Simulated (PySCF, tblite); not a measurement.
# C6H6Si: diradical character, part 3 of 4

tblite 0.8.0 and PySCF 2.14.0. Atoms count from 0. Earlier steps stand in the parts before.

## 12. Diradical character: CASSCF and SC-NEVPT2/def2-SVP (2,2), geometry of multiplicity 1

The job: settings as JSON, then the geometry in Å.

```
{"job": {"kind": "cas", "basis": "def2-SVP", "active": "magnetic"}, "charge": 0, "high_spin_multiplicity": 3}
C      1.775166     1.076169     0.338925
C      2.635419     0.079423    -0.064081
C      1.819905    -0.971398    -0.427857
C      0.453121    -1.104096    -0.429115
C     -0.327947    -0.013378     0.005615
Si    -2.213281    -0.064179     0.047367
C      0.402565     1.123560     0.404980
H      3.725517     0.113049    -0.090027
H     -0.009046    -2.038879    -0.761116
H     -2.714978     1.221940     0.615580
H     -2.686709    -1.201578     0.893069
H     -2.764856    -0.245124    -1.329830
H     -0.103753     2.025366     0.761031
```

With the program's defaults for keys left out, this is: CASSCF and SC-NEVPT2/def2-SVP spin states, gas phase.

Log:

```text
start orbitals: natural orbitals of the high-spin HF determinant (not converged)
active space: 2 electrons in 2 orbitals, 27 closed; orbitals optimised for multiplicities 3 1
macro   0  E = -519.2278058424  dE =  0.000e+00  |g| = 9.434e-02
macro   1  E = -519.2295203143  dE = -1.714e-03  |g| = 2.757e-02
macro   2  E = -519.2297315768  dE = -2.113e-04  |g| = 1.024e-02
macro   3  E = -519.2297523631  dE = -2.079e-05  |g| = 5.023e-03
macro   4  E = -519.2297567192  dE = -4.356e-06  |g| = 1.846e-03
macro   5  E = -519.2297571892  dE = -4.700e-07  |g| = 9.076e-04
macro   6  E = -519.2297572687  dE = -7.955e-08  |g| = 1.840e-04
CASSCF converged, mean energy = -519.2297572687
2S+1 = 3  root 0  E(CAS) = -519.21650480  E(NEVPT2) = -520.03894940  occupations 1.000 1.000
2S+1 = 1  root 0  E(CAS) = -519.24300973  E(NEVPT2) = -520.07279715  occupations 1.501 0.499
2S+1 = 1  root 1  E(CAS) = -518.83423968  E(NEVPT2) = -520.04754451  occupations 1.010 0.990
2S+1 = 1  root 2  E(CAS) = -518.80143922  E(NEVPT2) = -520.01968789  occupations 1.501 0.499
D(spin-spin) = -0.1693 cm-1, E/D = 0.107
D(spin-orbit) = 0.0072 cm-1, D(total) = -0.1729 cm-1, E/D = 0.126
```

It took 56 s on 1 thread of Intel Xeon at 2.50GHz, shared host; peak memory 0.63 GiB.

Key values:

```csv
quantity,value
J (CASSCF),-2909 cm⁻¹
J (NEVPT2),-3714 cm⁻¹
low less high spin (NEVPT2),-21.2 kcal/mol
diradical index y0,0.50
zero-field D,-0.173 cm⁻¹
```

## 13. Diradical character: CASSCF and SC-NEVPT2/def2-SVP (6,6), geometry of multiplicity 1

The job, as its differences from that of step 12:

```diff
@@ -1,2 +1,2 @@
-{"job": {"kind": "cas", "basis": "def2-SVP", "active": "magnetic"}, "charge": 0, "high_spin_multiplicity": 3}
+{"job": {"kind": "cas", "basis": "def2-SVP", "active": "natural", "max": 8}, "charge": 0, "high_spin_multiplicity": 3}
 C      1.775166     1.076169     0.338925
```

Level: CASSCF and SC-NEVPT2/def2-SVP spin states, gas phase.

Log:

```text
start orbitals: natural orbitals of the high-spin HF determinant (not converged)
active space: 6 electrons in 6 orbitals, 25 closed; orbitals optimised for multiplicities 3 1
macro   0  E = -519.2696121790  dE =  0.000e+00  |g| = 1.014e-01
macro   1  E = -519.2724030657  dE = -2.791e-03  |g| = 3.198e-02
macro   2  E = -519.2727776502  dE = -3.746e-04  |g| = 9.703e-03
macro   3  E = -519.2728538927  dE = -7.624e-05  |g| = 6.447e-03
macro   4  E = -519.2730034932  dE = -1.496e-04  |g| = 1.228e-02
macro   5  E = -519.2735238830  dE = -5.204e-04  |g| = 3.756e-02
macro   6  E = -519.2731600097  step rejected
macro   7  E = -519.2738002299  dE = -2.763e-04  |g| = 5.174e-02
macro   8  E = -519.2730708439  step rejected
macro   9  E = -519.2739819076  dE = -1.817e-04  |g| = 6.187e-02
macro  10  E = -519.2742476890  dE = -2.658e-04  |g| = 6.454e-02
macro  11  E = -519.2750137766  dE = -7.661e-04  |g| = 5.390e-02
macro  12  E = -519.2758791607  dE = -8.654e-04  |g| = 2.435e-02
macro  13  E = -519.2761780844  dE = -2.989e-04  |g| = 8.923e-03
macro  14  E = -519.2761937257  dE = -1.564e-05  |g| = 4.083e-03
macro  15  E = -519.2761976340  dE = -3.908e-06  |g| = 1.112e-03
macro  16  E = -519.2762001635  dE = -2.529e-06  |g| = 1.708e-03
macro  17  E = -519.2762094608  dE = -9.297e-06  |g| = 4.319e-03
macro  18  E = -519.2762178586  dE = -8.398e-06  |g| = 4.902e-03
macro  19  E = -519.2762238115  dE = -5.953e-06  |g| = 2.947e-03
macro  20  E = -519.2762256823  dE = -1.871e-06  |g| = 7.956e-04
macro  21  E = -519.2762259332  dE = -2.509e-07  |g| = 2.910e-04
macro  22  E = -519.2762259773  dE = -4.413e-08  |g| = 1.931e-04
CASSCF converged, mean energy = -519.2762259773
2S+1 = 3  root 0  E(CAS) = -519.26033990  E(NEVPT2) = -520.04333740  occupations 1.930 1.924 1.002 0.998 0.076 0.070
2S+1 = 3  root 1  E(CAS) = -519.13345553  E(NEVPT2) = -519.94911978  occupations 1.865 1.864 1.066 1.049 0.083 0.073
2S+1 = 1  root 0  E(CAS) = -519.29211205  E(NEVPT2) = -520.07682696  occupations 1.934 1.932 1.575 0.424 0.068 0.066
2S+1 = 1  root 1  E(CAS) = -519.12861063  E(NEVPT2) = -519.94126509  occupations 1.819 1.809 1.101 1.099 0.094 0.078
2S+1 = 1  root 2  E(CAS) = -519.10836899  E(NEVPT2) = -519.91410742  occupations 1.702 1.672 1.230 1.182 0.117 0.097
D(spin-spin) = -0.1841 cm-1, E/D = 0.041
D(spin-orbit) = -0.0005 cm-1, D(total) = -0.1836 cm-1, E/D = 0.043
```

Run time: 20 s. Hardware: 1 thread of Intel Xeon at 2.50GHz, shared host; peak memory 0.63 GiB.

In short:

```csv
quantity,value
J (CASSCF),-3487 cm⁻¹
J (NEVPT2),-3675 cm⁻¹
low less high spin (NEVPT2),-21.0 kcal/mol
diradical index y0,0.42
zero-field D,-0.184 cm⁻¹
```

## 14. Diradical character: CASSCF and SC-NEVPT2/def2-SVP (8,8), geometry of multiplicity 1

The job, as its differences from that of step 13:

```diff
@@ -1,2 +1,2 @@
-{"job": {"kind": "cas", "basis": "def2-SVP", "active": "natural", "max": 8}, "charge": 0, "high_spin_multiplicity": 3}
+{"job": {"kind": "cas", "basis": "def2-SVP", "active": "natural", "max": 8, "thr": 0.006, "orbitals": "average"}, "charge": 0, "high_spin_multiplicity": 3}
 C      1.775166     1.076169     0.338925
```

With the program's defaults for keys left out, this is: CASSCF and SC-NEVPT2/def2-SVP spin states, gas phase.

Log:

```text
start orbitals: natural orbitals of the high-spin HF determinant (not converged)
active space: 8 electrons in 8 orbitals, 24 closed; orbitals optimised for multiplicities 3 1
macro   0  E = -519.3033064982  dE =  0.000e+00  |g| = 1.301e-01
macro   1  E = -519.3078898177  dE = -4.583e-03  |g| = 4.466e-02
macro   2  E = -519.3084923763  dE = -6.026e-04  |g| = 1.067e-02
macro   3  E = -519.3085213152  dE = -2.894e-05  |g| = 4.644e-03
macro   4  E = -519.3085287658  dE = -7.451e-06  |g| = 1.698e-03
macro   5  E = -519.3085292112  dE = -4.454e-07  |g| = 5.864e-04
macro   6  E = -519.3085292821  dE = -7.081e-08  |g| = 1.259e-04
CASSCF converged, mean energy = -519.3085292821
2S+1 = 3  root 0  E(CAS) = -519.29298246  E(NEVPT2) = -520.04325772  occupations 1.957 1.895 1.887 1.002 0.998 0.112 0.108 0.040
2S+1 = 3  root 1  E(CAS) = -519.17687358  occupations 1.914 1.866 1.855 1.073 1.048 0.109 0.093 0.041
2S+1 = 1  root 0  E(CAS) = -519.32407610  E(NEVPT2) = -520.07738368  occupations 1.958 1.900 1.899 1.572 0.428 0.104 0.100 0.039
2S+1 = 1  root 1  E(CAS) = -519.17326066  occupations 1.912 1.820 1.812 1.102 1.087 0.122 0.103 0.042
2S+1 = 1  root 2  E(CAS) = -519.14920543  occupations 1.922 1.692 1.683 1.208 1.175 0.138 0.134 0.048
D(spin-spin) = -0.1854 cm-1, E/D = 0.080
D(spin-orbit) = -0.0006 cm-1, D(total) = -0.1849 cm-1, E/D = 0.082
```

It took 16 s on 1 thread of Intel Xeon at 2.50GHz, shared host; peak memory 0.63 GiB.

Key values:

```csv
quantity,value
J (CASSCF),-3412 cm⁻¹
J (NEVPT2),-3745 cm⁻¹
low less high spin (NEVPT2),-21.4 kcal/mol
diradical index y0,0.43
zero-field D,-0.185 cm⁻¹
```

## 15. Diradical character: HF/def2-SVP, geometry of multiplicity 1

The job, as its differences from that of step 14:

```diff
@@ -1,2 +1,2 @@
-{"job": {"kind": "cas", "basis": "def2-SVP", "active": "natural", "max": 8, "thr": 0.006, "orbitals": "average"}, "charge": 0, "high_spin_multiplicity": 3}
+{"job": {"kind": "bs", "xc": "HF", "basis": "def2-SVP", "rks": true, "grid": 1}, "charge": 0, "high_spin_multiplicity": 3}
 C      1.775166     1.076169     0.338925
```

With the program's defaults for keys left out, this is: HF/def2-SVP high-spin, broken-symmetry and restricted single points, gas phase.

Log:

```text
high-spin state, multiplicity 3
final grid: 111408 points
cycle   1  E = -519.0743070267  dE =  1.626e+00  |g| = 3.492e-01  |ddm| = 2.893e+00
cycle   2  E = -519.1979356634  dE = -1.236e-01  |g| = 1.417e-01  |ddm| = 7.910e-01
cycle   3  E = -519.2187130924  dE = -2.078e-02  |g| = 7.030e-02  |ddm| = 3.491e-01
cycle   4  E = -519.2245228927  dE = -5.810e-03  |g| = 3.121e-02  |ddm| = 1.309e-01
cycle   5  E = -519.2264862236  dE = -1.963e-03  |g| = 2.280e-02  |ddm| = 6.302e-02
cycle   6  E = -519.2281419721  dE = -1.656e-03  |g| = 2.040e-02  |ddm| = 5.389e-02
cycle   7  E = -519.2295898622  dE = -1.448e-03  |g| = 2.039e-02  |ddm| = 4.745e-02
cycle   8  E = -519.2295716457  dE =  1.822e-05  |g| = 2.039e-02  |ddm| = 5.941e-04
cycle   9  E = -519.2242508047  dE =  5.321e-03  |g| = 1.822e-02  |ddm| = 1.828e-01
cycle  10  E = -519.2096854662  dE =  1.457e-02  |g| = 2.616e-02  |ddm| = 6.346e-01
[... 15 cycles left out ...]
cycle  26  E = -519.2182905953  dE =  1.963e-03  |g| = 1.589e-02  |ddm| = 9.050e-02
cycle  27  E = -519.2164790032  dE =  1.812e-03  |g| = 1.530e-02  |ddm| = 9.014e-02
cycle  28  E = -519.2162652942  dE =  2.137e-04  |g| = 1.586e-02  |ddm| = 1.378e-02
cycle  29  E = -519.2026742229  dE =  1.359e-02  |g| = 3.734e-02  |ddm| = 4.880e-01
cycle  30  E = -519.2167342611  dE = -1.406e-02  |g| = 1.495e-02  |ddm| = 5.082e-01
cycle  31  E = -519.2186761049  dE = -1.942e-03  |g| = 1.438e-02  |ddm| = 9.461e-02
cycle  32  E = -519.2186862317  dE = -1.013e-05  |g| = 1.437e-02  |ddm| = 1.166e-03
cycle  33  E = -519.2197218161  dE = -1.036e-03  |g| = 1.460e-02  |ddm| = 4.785e-02
cycle  34  E = -519.2196276800  dE =  9.414e-05  |g| = 1.457e-02  |ddm| = 5.103e-03
cycle  35  E = -519.2205638018  dE = -9.361e-04  |g| = 1.513e-02  |ddm| = 4.179e-02
SCF not converged, last energy = -519.2205638018
restart with level shift 0.3
final grid: 111408 points
cycle   1  E = -519.2210503086  dE = -4.865e-04  |g| = 1.473e-02  |ddm| = 2.281e-02
cycle   2  E = -519.2215373404  dE = -4.870e-04  |g| = 1.501e-02  |ddm| = 2.072e-02
cycle   3  E = -519.2207419357  dE =  7.954e-04  |g| = 1.558e-02  |ddm| = 3.484e-02
cycle   4  E = -519.2206273562  dE =  1.146e-04  |g| = 1.507e-02  |ddm| = 5.827e-03
cycle   5  E = -519.2196980648  dE =  9.293e-04  |g| = 1.517e-02  |ddm| = 4.153e-02
cycle   6  E = -519.2174486746  dE =  2.249e-03  |g| = 1.662e-02  |ddm| = 1.056e-01
cycle   7  E = -519.2148515524  dE =  2.597e-03  |g| = 1.842e-02  |ddm| = 1.270e-01
cycle   8  E = -519.2207698734  dE = -5.918e-03  |g| = 1.952e-02  |ddm| = 2.979e-01
cycle   9  E = -519.2227316652  dE = -1.962e-03  |g| = 1.768e-02  |ddm| = 7.742e-02
cycle  10  E = -519.2215073886  dE =  1.224e-03  |g| = 1.717e-02  |ddm| = 6.000e-02
...
cycle  60  E = -519.2206167315  dE = -7.089e-03  |g| = 2.289e-02  |ddm| = 3.640e-01
cycle  61  E = -519.2194973925  dE =  1.119e-03  |g| = 1.538e-02  |ddm| = 8.344e-02
cycle  62  E = -519.2181963990  dE =  1.301e-03  |g| = 1.576e-02  |ddm| = 6.394e-02
cycle  63  E = -519.2188288603  dE = -6.325e-04  |g| = 1.470e-02  |ddm| = 3.182e-02
cycle  64  E = -519.2188585044  dE = -2.964e-05  |g| = 1.485e-02  |ddm| = 2.345e-03
cycle  65  E = -519.2181143768  dE =  7.441e-04  |g| = 1.518e-02  |ddm| = 3.652e-02
cycle  66  E = -519.2223953120  dE = -4.281e-03  |g| = 1.709e-02  |ddm| = 1.969e-01
cycle  67  E = -519.2210908412  dE =  1.304e-03  |g| = 1.590e-02  |ddm| = 6.537e-02
cycle  68  E = -519.2141179376  dE =  6.973e-03  |g| = 2.645e-02  |ddm| = 3.209e-01
cycle  69  E = -519.2151489033  dE = -1.031e-03  |g| = 1.458e-02  |ddm| = 5.086e-02
cycle  70  E = -519.2106944088  dE =  4.454e-03  |g| = 2.536e-02  |ddm| = 1.922e-01
SCF not converged, last energy = -519.2106944088

broken-symmetry state, M_S = 0, start: spins of the second site flipped
final grid: 52328 points
cycle   1  E = -519.2331742548  dE = -1.763e-02  |g| = 3.819e-02  |ddm| = 2.139e-01
cycle   2  E = -519.2357826249  dE = -2.608e-03  |g| = 1.854e-02  |ddm| = 7.394e-02
cycle   3  E = -519.2366314277  dE = -8.488e-04  |g| = 8.311e-03  |ddm| = 5.457e-02
cycle   4  E = -519.2367707663  dE = -1.393e-04  |g| = 4.270e-03  |ddm| = 2.157e-02
cycle   5  E = -519.2368122989  dE = -4.153e-05  |g| = 1.528e-03  |ddm| = 1.400e-02
cycle   6  E = -519.2368168547  dE = -4.556e-06  |g| = 8.840e-04  |ddm| = 3.330e-03
cycle   7  E = -519.2368191249  dE = -2.270e-06  |g| = 3.230e-04  |ddm| = 3.220e-03
cycle   8  E = -519.2368194079  dE = -2.831e-07  |g| = 1.631e-04  |ddm| = 1.111e-03
cycle   9  E = -519.2368194686  dE = -6.069e-08  |g| = 9.367e-05  |ddm| = 4.426e-04
cycle  10  E = -519.2368194987  dE = -3.009e-08  |g| = 8.183e-05  |ddm| = 2.605e-04
cycle  11  E = -519.2368195176  dE = -1.885e-08  |g| = 8.249e-05  |ddm| = 1.552e-04
cycle  12  E = -519.2368195197  dE = -2.104e-09  |g| = 8.270e-05  |ddm| = 1.691e-05
converged SCF energy = -519.2368195197

<S^2> high spin = 2.4004, broken symmetry = 0.9435
E(HS) - E(BS) = 5733.80 cm-1
J_noodleman = -5733.80 cm-1
J_unprojected = -2866.90 cm-1
J_yamaguchi = -3935.61 cm-1

restricted closed-shell singlet
final grid: 52328 points
cycle   1  E = -519.1529069920  dE = -3.128e-02  |g| = 7.898e-02  |ddm| = 5.759e-01
cycle   2  E = -519.1567539158  dE = -3.847e-03  |g| = 3.451e-02  |ddm| = 1.741e-01
cycle   3  E = -519.1573333829  dE = -5.795e-04  |g| = 3.012e-02  |ddm| = 8.255e-02
cycle   4  E = -519.1576371652  dE = -3.038e-04  |g| = 1.004e-02  |ddm| = 4.543e-02
cycle   5  E = -519.1576759427  dE = -3.878e-05  |g| = 3.462e-03  |ddm| = 1.559e-02
cycle   6  E = -519.1576838356  dE = -7.893e-06  |g| = 1.312e-03  |ddm| = 6.828e-03
cycle   7  E = -519.1576849110  dE = -1.075e-06  |g| = 3.700e-04  |ddm| = 3.154e-03
cycle   8  E = -519.1576850423  dE = -1.313e-07  |g| = 1.348e-04  |ddm| = 1.420e-03
cycle   9  E = -519.1576850620  dE = -1.966e-08  |g| = 7.536e-05  |ddm| = 4.388e-04
cycle  10  E = -519.1576850683  dE = -6.302e-09  |g| = 4.441e-05  |ddm| = 2.001e-04
converged SCF energy = -519.1576850683
```

It took 10 s on 1 thread of Intel Xeon at 2.50GHz, shared host; peak memory 0.63 GiB.

Diagnosis: the SCF of the high-spin state did not converge, so J is no result here.

## 16. Diradical character: LC-wPBE/def2-SVP, geometry of multiplicity 1

The job, as its differences from that of step 15:

```diff
@@ -1,2 +1,2 @@
-{"job": {"kind": "bs", "xc": "HF", "basis": "def2-SVP", "rks": true, "grid": 1}, "charge": 0, "high_spin_multiplicity": 3}
+{"job": {"kind": "bs", "xc": "LC-wPBE", "basis": "def2-SVP", "rks": true, "grid": 1}, "charge": 0, "high_spin_multiplicity": 3}
 C      1.775166     1.076169     0.338925
```

With the program's defaults for keys left out, this is: LC-wPBE/def2-SVP high-spin, broken-symmetry and restricted single points, gas phase.

Log:

```text
high-spin state, multiplicity 3
final grid: 52328 points
cycle   1  E = -520.9692511021  dE =  1.288e+00  |g| = 2.023e-01  |ddm| = 3.042e+00
cycle   2  E = -521.0158428429  dE = -4.659e-02  |g| = 8.465e-02  |ddm| = 5.553e-01
cycle   3  E = -521.0227704661  dE = -6.928e-03  |g| = 5.323e-02  |ddm| = 2.289e-01
cycle   4  E = -521.0254504929  dE = -2.680e-03  |g| = 1.881e-02  |ddm| = 9.168e-02
cycle   5  E = -521.0261019974  dE = -6.515e-04  |g| = 1.045e-02  |ddm| = 4.552e-02
cycle   6  E = -521.0263775041  dE = -2.755e-04  |g| = 6.983e-03  |ddm| = 2.517e-02
cycle   7  E = -521.0265461944  dE = -1.687e-04  |g| = 5.035e-03  |ddm| = 1.969e-02
cycle   8  E = -521.0267439296  dE = -1.977e-04  |g| = 3.333e-03  |ddm| = 3.125e-02
cycle   9  E = -521.0268684571  dE = -1.245e-04  |g| = 1.591e-03  |ddm| = 3.576e-02
cycle  10  E = -521.0268859091  dE = -1.745e-05  |g| = 7.585e-04  |ddm| = 1.346e-02
cycle  11  E = -521.0268886788  dE = -2.770e-06  |g| = 2.374e-04  |ddm| = 5.718e-03
cycle  12  E = -521.0268888691  dE = -1.902e-07  |g| = 1.275e-04  |ddm| = 1.160e-03
cycle  13  E = -521.0268889096  dE = -4.055e-08  |g| = 6.594e-05  |ddm| = 3.502e-04
cycle  14  E = -521.0268888938  dE =  1.580e-08  |g| = 3.382e-05  |ddm| = 2.273e-04
cycle  15  E = -521.0268888958  dE = -2.012e-09  |g| = 1.519e-05  |ddm| = 1.076e-04
converged SCF energy = -521.0268888958

broken-symmetry state, M_S = 0, start: spins of the second site flipped
final grid: 52328 points
cycle   1  E = -521.0378989353  dE = -1.672e-02  |g| = 3.447e-02  |ddm| = 2.146e-01
cycle   2  E = -521.0414865233  dE = -3.588e-03  |g| = 1.777e-02  |ddm| = 9.537e-02
cycle   3  E = -521.0428702930  dE = -1.384e-03  |g| = 8.227e-03  |ddm| = 8.267e-02
cycle   4  E = -521.0430264909  dE = -1.562e-04  |g| = 3.704e-03  |ddm| = 2.573e-02
cycle   5  E = -521.0430609679  dE = -3.448e-05  |g| = 1.266e-03  |ddm| = 1.707e-02
cycle   6  E = -521.0430624232  dE = -1.455e-06  |g| = 4.837e-04  |ddm| = 2.237e-03
cycle   7  E = -521.0430627757  dE = -3.525e-07  |g| = 2.501e-04  |ddm| = 1.148e-03
cycle   8  E = -521.0430628574  dE = -8.172e-08  |g| = 8.785e-05  |ddm| = 5.110e-04
cycle   9  E = -521.0430628782  dE = -2.075e-08  |g| = 3.375e-05  |ddm| = 2.893e-04
cycle  10  E = -521.0430628818  dE = -3.673e-09  |g| = 1.555e-05  |ddm| = 1.152e-04
converged SCF energy = -521.0430628818

<S^2> high spin = 2.0606, broken symmetry = 0.8265
E(HS) - E(BS) = 3549.78 cm-1
J_noodleman = -3549.78 cm-1
J_unprojected = -1774.89 cm-1
J_yamaguchi = -2876.34 cm-1

restricted closed-shell singlet
final grid: 52328 points
cycle   1  E = -521.0095659557  dE = -1.260e-02  |g| = 4.690e-02  |ddm| = 3.424e-01
cycle   2  E = -521.0109607432  dE = -1.395e-03  |g| = 2.416e-02  |ddm| = 1.198e-01
cycle   3  E = -521.0111413757  dE = -1.806e-04  |g| = 2.064e-02  |ddm| = 4.265e-02
cycle   4  E = -521.0112510686  dE = -1.097e-04  |g| = 1.216e-02  |ddm| = 3.299e-02
cycle   5  E = -521.0112938651  dE = -4.280e-05  |g| = 1.124e-03  |ddm| = 1.277e-02
cycle   6  E = -521.0112949393  dE = -1.074e-06  |g| = 7.360e-04  |ddm| = 2.891e-03
cycle   7  E = -521.0112951609  dE = -2.216e-07  |g| = 1.908e-04  |ddm| = 1.059e-03
cycle   8  E = -521.0112951847  dE = -2.383e-08  |g| = 4.166e-05  |ddm| = 5.008e-04
cycle   9  E = -521.0112951870  dE = -2.327e-09  |g| = 2.838e-05  |ddm| = 1.832e-04
converged SCF energy = -521.0112951870
```

It took 1.7 min on 1 thread of Intel Xeon at 2.50GHz, shared host; peak memory 0.66 GiB.

In short:

```csv
quantity,value
J (Yamaguchi),-2876 cm⁻¹
"low less high spin, projected",-16.9 kcal/mol
closed shell less high spin (no spin gap: the broken-symmetry state lies far lower),9.8 kcal/mol
```

## 17. Diradical character: BHandHLYP/def2-SVP, geometry of multiplicity 1

The job, as its differences from that of step 16:

```diff
@@ -1,2 +1,2 @@
-{"job": {"kind": "bs", "xc": "LC-wPBE", "basis": "def2-SVP", "rks": true, "grid": 1}, "charge": 0, "high_spin_multiplicity": 3}
+{"job": {"kind": "bs", "xc": "BHandHLYP", "basis": "def2-SVP", "rks": true, "grid": 1}, "charge": 0, "high_spin_multiplicity": 3}
 C      1.775166     1.076169     0.338925
```

With the program's defaults for keys left out, this is: BHandHLYP/def2-SVP high-spin, broken-symmetry and restricted single points, gas phase.

Log:

```text
high-spin state, multiplicity 3
final grid: 52328 points
cycle   1  E = -521.1535411386  dE = -5.782e-03  |g| = 1.716e-02  |ddm| = 1.558e-01
cycle   2  E = -521.1536825517  dE = -1.414e-04  |g| = 1.030e-02  |ddm| = 3.501e-02
cycle   3  E = -521.1537377862  dE = -5.523e-05  |g| = 3.270e-03  |ddm| = 1.419e-02
cycle   4  E = -521.1537435981  dE = -5.812e-06  |g| = 1.854e-03  |ddm| = 5.181e-03
cycle   5  E = -521.1537461650  dE = -2.567e-06  |g| = 5.283e-04  |ddm| = 2.402e-03
cycle   6  E = -521.1537470464  dE = -8.814e-07  |g| = 4.001e-04  |ddm| = 1.386e-03
cycle   7  E = -521.1537481090  dE = -1.063e-06  |g| = 2.530e-04  |ddm| = 2.257e-03
cycle   8  E = -521.1537486860  dE = -5.770e-07  |g| = 1.225e-04  |ddm| = 2.383e-03
cycle   9  E = -521.1537487668  dE = -8.087e-08  |g| = 3.629e-05  |ddm| = 9.644e-04
cycle  10  E = -521.1537487736  dE = -6.723e-09  |g| = 1.778e-05  |ddm| = 2.784e-04
converged SCF energy = -521.1537487736

broken-symmetry state, M_S = 0, start: spins of the second site flipped
final grid: 52328 points
cycle   1  E = -521.1681416485  dE = -1.997e-02  |g| = 2.798e-02  |ddm| = 2.750e-01
cycle   2  E = -521.1706511762  dE = -2.510e-03  |g| = 1.330e-02  |ddm| = 9.488e-02
cycle   3  E = -521.1712153204  dE = -5.641e-04  |g| = 9.739e-03  |ddm| = 5.129e-02
cycle   4  E = -521.1713599625  dE = -1.446e-04  |g| = 3.170e-03  |ddm| = 2.646e-02
cycle   5  E = -521.1713745640  dE = -1.460e-05  |g| = 2.186e-03  |ddm| = 1.064e-02
cycle   6  E = -521.1713781459  dE = -3.582e-06  |g| = 4.963e-04  |ddm| = 3.880e-03
cycle   7  E = -521.1713783122  dE = -1.664e-07  |g| = 1.992e-04  |ddm| = 7.450e-04
cycle   8  E = -521.1713783552  dE = -4.293e-08  |g| = 6.326e-05  |ddm| = 3.788e-04
cycle   9  E = -521.1713783631  dE = -7.975e-09  |g| = 2.195e-05  |ddm| = 1.886e-04
converged SCF energy = -521.1713783631

<S^2> high spin = 2.0523, broken symmetry = 0.8005
E(HS) - E(BS) = 3869.25 cm-1
J_noodleman = -3869.25 cm-1
J_unprojected = -1934.62 cm-1
J_yamaguchi = -3090.96 cm-1

restricted closed-shell singlet
final grid: 52328 points
cycle   1  E = -521.1424910380  dE = -1.308e-02  |g| = 4.095e-02  |ddm| = 3.899e-01
cycle   2  E = -521.1429778689  dE = -4.868e-04  |g| = 3.704e-02  |ddm| = 1.099e-01
cycle   3  E = -521.1431619178  dE = -1.840e-04  |g| = 2.821e-02  |ddm| = 5.941e-02
cycle   4  E = -521.1433481173  dE = -1.862e-04  |g| = 1.382e-02  |ddm| = 3.718e-02
cycle   5  E = -521.1434034663  dE = -5.535e-05  |g| = 2.414e-03  |ddm| = 1.667e-02
cycle   6  E = -521.1434051655  dE = -1.699e-06  |g| = 8.196e-04  |ddm| = 3.342e-03
cycle   7  E = -521.1434054059  dE = -2.405e-07  |g| = 1.630e-04  |ddm| = 1.202e-03
cycle   8  E = -521.1434054213  dE = -1.532e-08  |g| = 7.549e-05  |ddm| = 3.399e-04
cycle   9  E = -521.1434054232  dE = -1.963e-09  |g| = 1.108e-05  |ddm| = 1.275e-04
converged SCF energy = -521.1434054232
```

Wall time 35 s (1 thread of Intel Xeon at 2.50GHz, shared host); peak memory 0.64 GiB.

Key values:

```csv
quantity,value
J (Yamaguchi),-3091 cm⁻¹
"low less high spin, projected",-18.1 kcal/mol
closed shell less high spin (no spin gap: the broken-symmetry state lies far lower),6.5 kcal/mol
```

(Continued in part 4 of 4.)
